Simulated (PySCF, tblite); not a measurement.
# CH₇F₃GeSi₂: geometry, infrared bands and NMR shifts

Aim: predict the infrared bands and NMR shifts of CH₇F₃GeSi₂ (`F[SiH2][Ge@H]([SiH3])[CH](F)F`).

Programs: tblite 0.8.0 and PySCF 2.14.0, with density-fitted response routines of our own. Each step states its level of theory. These are calculated values for one molecule in the gas phase, unless marked as measured. Atoms are numbered from 0 throughout.

## 1. The starting structure

14 atoms, charge 0, multiplicity 1; geometry from: force field or distance geometry start.

Bonds of the start (Å): F0–Si1 1.69, Si1–Ge2 2.30, Ge2–Si3 2.30, Ge2–C4 1.94, C4–F5 1.38, C4–F6 1.37, Si1–H7 1.45, Si1–H8 1.46, Ge2–H9 1.54, Si3–H10 1.47, Si3–H11 1.45, Si3–H12 1.47, C4–H13 1.12.

## 2. Relaxing the molecule with GFN2-xTB

Job settings and geometry (Å):

```
{"job": {"kind": "relax", "xc": "GFN2-xTB", "basis": "xTB"}, "charge": 0, "multiplicity": 1}
F     -0.903600    -2.276800     1.393100
Si    -1.682800    -1.249900     0.295000
Ge    -0.083300     0.162700    -0.560600
Si     2.004200    -0.673000    -0.066500
C     -0.258800     1.973700     0.110100
F     -1.417600     2.501200    -0.424300
F     -0.239900     1.966200     1.479000
H     -2.213200    -2.030000    -0.803500
H     -2.769800    -0.524500     0.947500
H     -0.252300     0.183800    -2.090200
H      2.178600    -0.728200     1.394400
H      2.983400     0.163600    -0.732100
H      2.065800    -2.025600    -0.631100
H      0.588500     2.556300    -0.333000
```

Run with:

```bash
$ OMP_NUM_THREADS=1 python probes_run.py task.json out
```

The driver reads the jobs from task.json and runs them one after another.

The log of the run:

```text
step      E/eV     max force
  0    -689.87712    1.847
  1    -690.02519    1.182
  2    -690.16705    1.617
  3    -690.21751    0.916
  4    -690.27129    0.466
  5    -690.28969    0.443
  6    -690.33960    0.654
  7    -690.36384    0.570
  8    -690.38109    0.273
  9    -690.38853    0.254
 10    -690.39454    0.253
 11    -690.40071    0.226
 12    -690.40437    0.151
 13    -690.40673    0.144
 14    -690.40891    0.193
 15    -690.41143    0.205
 16    -690.41381    0.152
 17    -690.41576    0.123
 18    -690.41731    0.116
 19    -690.41864    0.132
 20    -690.41985    0.120
 21    -690.42106    0.084
 22    -690.42235    0.124
 23    -690.42381    0.130
 24    -690.42543    0.103
 25    -690.42710    0.121
 26    -690.42878    0.114
 27    -690.43062    0.161
 28    -690.43269    0.167
 29    -690.43498    0.117
 30    -690.43740    0.142
 31    -690.43992    0.163
 32    -690.44290    0.196
 33    -690.44639    0.194
 34    -690.44969    0.145
 35    -690.45231    0.113
 36    -690.45415    0.102
 37    -690.45555    0.121
 38    -690.45709    0.110
 39    -690.45902    0.114
 40    -690.46098    0.149
 41    -690.46244    0.119
 42    -690.46317    0.068
 43    -690.46346    0.044
 44    -690.46369    0.055
 45    -690.46403    0.086
 46    -690.46455    0.100
 47    -690.46519    0.078
 48    -690.46567    0.044
 49    -690.46589    0.029
 50    -690.46600    0.030
 51    -690.46611    0.027
 52    -690.46631    0.038
 53    -690.46654    0.035
 54    -690.46676    0.042
 55    -690.46694    0.036
 56    -690.46710    0.034
 57    -690.46728    0.041
 58    -690.46750    0.040
 59    -690.46776    0.046
 60    -690.46807    0.048
 61    -690.46845    0.052
 62    -690.46887    0.053
 63    -690.46931    0.053
 64    -690.46975    0.062
 65    -690.47017    0.051
 66    -690.47054    0.045
 67    -690.47091    0.054
 68    -690.47132    0.073
 69    -690.47182    0.078
 70    -690.47228    0.055
 71    -690.47255    0.040
 72    -690.47266    0.028
 73    -690.47271    0.022
 74    -690.47277    0.023
 75    -690.47285    0.031
 76    -690.47297    0.043
 77    -690.47314    0.035
 78    -690.47336    0.047
 79    -690.47363    0.040
 80    -690.47391    0.041
 81    -690.47413    0.034
 82    -690.47429    0.028
 83    -690.47454    0.038
 84    -690.47489    0.039
 85    -690.47545    0.082
 86    -690.47585    0.108
 87    -690.47677    0.137
 88    -690.47744    0.101
 89    -690.47837    0.054
 90    -690.47854    0.075
 91    -690.47883    0.089
 92    -690.47936    0.074
 93    -690.48022    0.096
 94    -690.48191    0.144
 95    -690.48325    0.129
 96    -690.48382    0.077
 97    -690.48456    0.052
 98    -690.48478    0.052
 99    -690.48524    0.054
100    -690.48589    0.077
101    -690.48688    0.086
102    -690.48788    0.061
103    -690.48645    0.206
104    -690.48862    0.044
105    -690.48878    0.026
106    -690.48890    0.050
107    -690.48898    0.026
108    -690.48908    0.018
109    -690.48918    0.027
110    -690.48933    0.019
111    -690.48945    0.017
112    -690.48954    0.018
113    -690.48960    0.019
114    -690.48963    0.016
115    -690.48966    0.018
116    -690.48972    0.021
117    -690.48980    0.028
118    -690.48992    0.034
119    -690.49005    0.034
120    -690.49019    0.028
121    -690.49028    0.021
122    -690.49032    0.013
123    -690.49035    0.011
124    -690.49030    0.030
125    -690.49038    0.013
126    -690.49040    0.013
127    -690.49045    0.011
128    -690.49046    0.012
129    -690.49050    0.014
130    -690.49052    0.014
131    -690.49056    0.014
132    -690.49060    0.016
133    -690.49065    0.018
134    -690.49069    0.014
135    -690.49073    0.017
136    -690.49076    0.015
137    -690.49079    0.011
138    -690.49082    0.011
139    -690.49083    0.011
140    -690.49085    0.012
141    -690.49088    0.014
142    -690.49092    0.016
143    -690.49098    0.024
144    -690.49107    0.026
145    -690.49114    0.019
146    -690.49119    0.012
147    -690.49122    0.010
```

Step by step: (not every step is listed)

```
step  energy from step 0 (eV)  largest force (eV/Å)
   0                   0.0000                1.8471
   1                  -0.1481                1.1823
   2                  -0.2899                1.6167
   3                  -0.3404                0.9161
   4                  -0.3942                0.4662
   5                  -0.4126                0.4429
   6                  -0.4625                0.6541
   7                  -0.4867                0.5695
   8                  -0.5040                0.2734
  21                  -0.5439                0.0840
  34                  -0.5726                0.1455
  47                  -0.5881                0.0777
  60                  -0.5910                0.0484
  73                  -0.5956                0.0217
  86                  -0.5987                0.1080
  99                  -0.6081                0.0538
 112                  -0.6124                0.0176
 125                  -0.6133                0.0130
 138                  -0.6137                0.0115
 142                  -0.6138                0.0162
 143                  -0.6139                0.0243
 144                  -0.6140                0.0262
 145                  -0.6140                0.0187
 146                  -0.6141                0.0122
 147                  -0.6141                0.0100
```

Close pairs (by a distance rule), those that changed most:

| bond | before (Å) | after (Å) | change (Å) |
| --- | --- | --- | --- |
| Ge2–C4 | 1.939 | 2.019 | +0.079 |
| F0–Si1 | 1.693 | 1.616 | -0.077 |
| Ge2–Si3 | 2.302 | 2.370 | +0.067 |
| Si1–Ge2 | 2.299 | 2.356 | +0.057 |
| C4–H13 | 1.120 | 1.097 | -0.023 |
| Si3–H11 | 1.450 | 1.467 | +0.017 |
| C4–F5 | 1.381 | 1.369 | -0.012 |
| Si3–H10 | 1.472 | 1.463 | -0.010 |

The end geometry stands in the next job.

## 3. Harmonic vibrations with GFN2-xTB

Job settings and geometry (Å):

```
{"job": {"kind": "ir", "xc": "GFN2-xTB", "basis": "xTB"}, "charge": 0, "multiplicity": 1}
F     -1.618081    -2.712137     0.410116
Si    -1.945543    -1.131491     0.324522
Ge     0.031963    -0.156794    -0.506863
Si     2.293733    -0.579341     0.059386
C     -0.276222     1.801238    -0.124726
F     -1.593345     2.100743    -0.348914
F     -0.068446     2.034168     1.209226
H     -3.093441    -1.054284    -0.568718
H     -2.262570    -0.764642     1.698112
H     -0.085107    -0.091545    -2.033321
H      2.463284    -0.502911     1.510245
H      3.153152     0.423376    -0.578502
H      2.684373    -1.911410    -0.400612
H      0.315572     2.544557    -0.672117
```

The log of the run:

```text
mode    cm-1     km/mol
  1      25.6      1.16
  2      28.4      3.74
  3      32.0      0.15
  4      54.7      0.87
  5      70.3      0.67
  6      79.1      3.37
  7     154.9      8.70
  8     207.9      5.11
  9     258.8     31.76
 10     315.2      2.05
 11     383.5      2.24
 12     397.0     28.80
 13     448.5     10.78
 14     458.7     27.51
 15     480.9     12.96
 16     538.1      9.57
 17     565.2     41.59
 18     618.9    604.02
 19     664.0    154.55
 20     694.1    117.69
 21     753.2    567.40
 22     772.0    115.02
 23     774.5    110.84
 24     777.4    123.49
 25     796.3    297.92
 26     964.3    128.96
 27    1044.0     83.13
 28    1201.6     43.74
 29    1266.4      3.10
 30    1797.7    525.13
 31    2227.9    232.55
 32    2264.0    177.71
 33    2269.5    299.32
 34    2301.7    372.72
 35    2306.0    170.58
 36    2899.1     41.06
```

The strongest bands and the atoms that carry them (share of the mass-weighted mode):

```csv
cm⁻¹,km/mol,atoms
619,604.0,"H9 73 %, H7 10 %"
753,567.4,"H8 37 %, H7 28 %"
796,297.9,"F0 54 %, Si1 38 %"
1798,525.1,H9 99 %
2228,232.6,H11 95 %
2264,177.7,"H10 68 %, H12 27 %"
2270,299.3,"H12 69 %, H10 27 %"
2302,372.7,"H7 69 %, H8 26 %"
```

## 4. Nuclear shieldings: PBE0/pcSseg-1

Settings changed since step 3:

```diff
@@ -1,2 +1,2 @@
-{"job": {"kind": "ir", "xc": "GFN2-xTB", "basis": "xTB"}, "charge": 0, "multiplicity": 1}
+{"job": {"kind": "nmr", "xc": "PBE0", "basis": "pcSseg-1"}, "charge": 0, "multiplicity": 1}
 F     -1.618081    -2.712137     0.410116
```

Level: GIAO PBE0/pcSseg-1 NMR shielding, non-relativistic, gas phase.

The log of the run:

```text
coarse grid: 58624 points
cycle   1  E = -2996.6244015351  dE = -2.291e-01  |g| = 1.154e+00  |ddm| = 3.444e+00
cycle   2  E = -2996.4511817754  dE =  1.732e-01  |g| = 1.543e+00  |ddm| = 1.597e+00
cycle   3  E = -2996.7627701002  dE = -3.116e-01  |g| = 1.760e-01  |ddm| = 1.105e+00
cycle   4  E = -2996.7669488635  dE = -4.179e-03  |g| = 5.930e-02  |ddm| = 1.457e-01
cycle   5  E = -2996.7672921097  dE = -3.432e-04  |g| = 9.608e-03  |ddm| = 4.327e-02
cycle   6  E = -2996.7673080451  dE = -1.594e-05  |g| = 1.934e-03  |ddm| = 1.162e-02
cycle   7  E = -2996.7673086654  dE = -6.203e-07  |g| = 8.513e-04  |ddm| = 2.227e-03
final grid: 120520 points
cycle   8  E = -2996.7673003856  dE =  6.567e-08  |g| = 1.227e-03  |ddm| = 1.907e-03
cycle   9  E = -2996.7673001412  dE =  2.445e-07  |g| = 1.800e-03  |ddm| = 1.862e-03
cycle  10  E = -2996.7673006008  dE = -4.596e-07  |g| = 7.078e-05  |ddm| = 1.083e-03
cycle  11  E = -2996.7673006016  dE = -8.704e-10  |g| = 1.039e-05  |ddm| = 6.600e-05
converged SCF energy = -2996.7673006016

GIAO shielding tensors (ppm)
atom      isotropic    diamagn.    paramagn.     s11        s22        s33       span
  0 F      424.465     466.827     -42.362    370.590    440.120    462.684     92.094
  1 Si     330.257     876.245    -545.988    252.629    311.699    426.444    173.816
  2 Ge    1617.299    2761.656   -1144.358   1525.690   1609.114   1717.091    191.401
  3 Si     456.189     879.760    -423.571    446.023    454.750    467.794     21.770
  4 C       51.031     245.801    -194.770     23.556     63.192     66.344     42.787
  5 F      295.387     475.290    -179.903    176.962    310.510    398.688    221.726
  6 F      301.038     476.528    -175.490    171.760    299.948    431.407    259.647
  7 H       25.636      27.388      -1.753     21.579     25.054     30.274      8.695
  8 H       25.673      27.856      -2.183     21.719     25.398     29.904      8.185
  9 H       27.590      31.038      -3.448     21.874     22.347     38.548     16.675
 10 H       27.796      28.265      -0.469     23.803     25.907     33.679      9.876
 11 H       27.860      28.275      -0.415     24.044     25.669     33.869      9.825
 12 H       27.922      28.090      -0.168     23.976     25.569     34.219     10.243
 13 H       24.994      29.627      -4.633     22.621     24.089     28.273      5.652
```

It took 57 s on 1 thread of Arm Neoverse N1, shared host; peak memory 0.79 GiB.

The references, computed at this level on geometries of the same kind, shield at (ppm): 1H TMS 31.72, 13C TMS 186.9, 29Si TMS 349.2, 19F CFCl3 170.9, 73Ge GeMe4 1331. Their shielding less the atom's gives the shift. The references are single molecules in the gas phase, so shifts against H2O, NH3, PH3, H3PO4 or CFCl3 are not on the usual liquid scales and can be off by tens of ppm. Atoms listed in one row are averaged.

```
        atoms                                 environment  σ (ppm)  δ (ppm)
           C4                 sp3 CH bonded to 2 F and Ge     51.0    135.9
          H13  hydrogen on an sp3 CH bonded to 2 F and Ge    24.99     6.72
           H7       hydrogen on a silicon bonded to F, Ge    25.64     6.08
           H8       hydrogen on a silicon bonded to F, Ge    25.67     6.04
           H9   hydrogen on a germanium bonded to C, 2 Si    27.59     4.13
H10, H11, H12          hydrogen on a silicon bonded to Ge    27.86     3.86
           F5                     fluorine of a CF2 group    295.4   -124.4
           F6                     fluorine of a CF2 group    301.0   -130.1
           F0                       fluorine bonded to Si    424.5   -253.5
          Si1                silicon bonded to F, Ge, 2 H    330.3     18.9
          Si3                   silicon bonded to Ge, 3 H    456.2   -107.0
          Ge2              germanium bonded to C, 2 Si, H     1617     -286
```

Charges from the same density, by scheme (e):

| atoms | Mulliken | IAO | Hirshfeld | ESP fit |
| --- | --- | --- | --- | --- |
| F0 | -0.44 | -0.55 | -0.22 | -0.32 |
| Si1 | 0.93 | 0.87 | 0.35 | 0.64 |
| Ge2 | -0.41 | 0.15 | 0.16 | -0.03 |
| Si3 | 0.43 | 0.34 | 0.24 | 0.26 |
| C4 | 0.30 | 0.23 | 0.06 | 0.16 |
| F5 | -0.31 | -0.31 | -0.11 | -0.20 |
| F6 | -0.31 | -0.31 | -0.12 | -0.20 |

Mayer bond orders: F0–Si1 0.90, Si1–Ge2 0.84, Ge2–Si3 0.88, Ge2–C4 0.84, C4–F5 0.90, C4–F6 0.90.

## 5. Outcome

```
                                                              quantity                             value
                             strongest single infrared mode (GFN2-xTB)              619 cm⁻¹, 604 km/mol
                                          zero-point energy (GFN2-xTB)                     44.2 kcal/mol
                                13C shifts against TMS (PBE0/pcSseg-1)                         135.9 ppm
1H shifts against TMS (PBE0/pcSseg-1, means over atoms taken as alike)  6.72, 6.08, 6.04, 4.13, 3.86 ppm
                              19F shifts against CFCl3 (PBE0/pcSseg-1)        -124.4, -130.1, -253.5 ppm
                               29Si shifts against TMS (PBE0/pcSseg-1)                  18.9, -107.0 ppm
                             73Ge shifts against GeMe4 (PBE0/pcSseg-1)                          -286 ppm
```

Relaxing lowered the energy by 0.614 eV in 147 steps; the close pair that moved most is Ge2–C4, from 1.939 to 2.019 Å. No mode is imaginary among the 36: a minimum at this level. The strongest single mode, at 619 cm⁻¹, moves mainly H9. GFN2-xTB is a fitted tight-binding method: band positions and strengths are rough. Its intensities can rank the bands wrongly. H13 (hydrogen on an sp3 CH bonded to 2 F and Ge) lies farthest downfield among hydrogen, at 6.72 ppm; its carbon carries F, an electronegative neighbour. At PBE0/pcSseg-1: Shielding is most anisotropic at F6 (span 260 ppm, paramagnetic term -175 ppm). Spin-orbit coupling is left out, which matters for shieldings and couplings at and beside the heavy atoms.
